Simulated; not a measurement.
# NbN: the cost of one run

Method: DFT PBEsol, scalar-relativistic, plane waves, PAW.

16 further runs of the same task are left out: 16 set aside as unsound or not needed. Runs told in other sessions of the task aren't counted.

**1. Starting point**

The structure is hexagonal, space group P6_3/mmc (No. 194). Conventional cell: a = 2.967 Å, b = 2.967 Å, c = 5.538 Å, α = 90.00°, β = 90.00°, γ = 120.00°. Nb (site symmetry -6m2) has 6 N at 2.20 Å in its first shell of neighbours. N (site symmetry -3m) is surrounded by 6 Nb at 2.20 Å.

As a file:

```
Nb N
1.0
     2.96700    0.00000    0.00000
    -1.48350    2.56950    0.00000
     0.00000    0.00000    5.53800
Nb N
2 2
Direct
  0.33333 0.66667 0.25000
  0.66667 0.33333 0.75000
  0.00000 0.00000 0.00000
  0.00000 0.00000 0.50000
```

Source of the structure: the Crystallography Open Database.

**5. Setting up the map**

The energy is mapped over the lattice constants a and c of the conventional cell.

The axes are (1) lattice constant a (and b): 7 values from 2.751 to 3.165 Å; (2) lattice constant c: 7 values from 5.233 to 5.784 Å.

Nothing else is relaxed (symmetry fixes all fractional coordinates). Energies count from the relaxed crystal. Points are written as (first, second).

(The set-up runs are not shown.)

**6. The run at (3.165 Å, 5.784 Å)**

Input file input.yaml:

```yaml
crystal:
  lattice:
    - [3.1653, 0.0, 0.0]
    - [-1.58265, 2.7412302106, 0.0]
    - [0.0, 0.0, 5.7843]
  atoms:
    - { symbol: Nb, position: [0.3333333333, 0.6666666667, 0.25] }
    - { symbol: Nb, position: [0.6666666667, 0.3333333333, 0.75] }
    - { symbol: "N", position: [0.0, 0.0, 0.0] }
    - { symbol: "N", position: [0.0, 0.0, 0.5] }
basis:
  ecutwfc: 520.0
kpoints:
  mp_grid: { grid: [15, 15, 8] }
hamiltonian:
  xc: pbesol
  pseudopotentials: { kind: paw, paw: { folder: soft_1 } }
scf:
  occupations: { method: gaussian, width: 0.15 }
output:
  forces: true
  stress: true
  eigenvalues: true
```

The run is started by

```console
> dft run input.yaml --threads 2 --pin off --max-ram 4096MiB --backend cpu --events-out ev --progress --plain --runs-dir out
```

What time and memory should one allow on 2 threads of Arm Neoverse N1, shared host?

About 9.5 s, with a peak of 0.42 GiB.
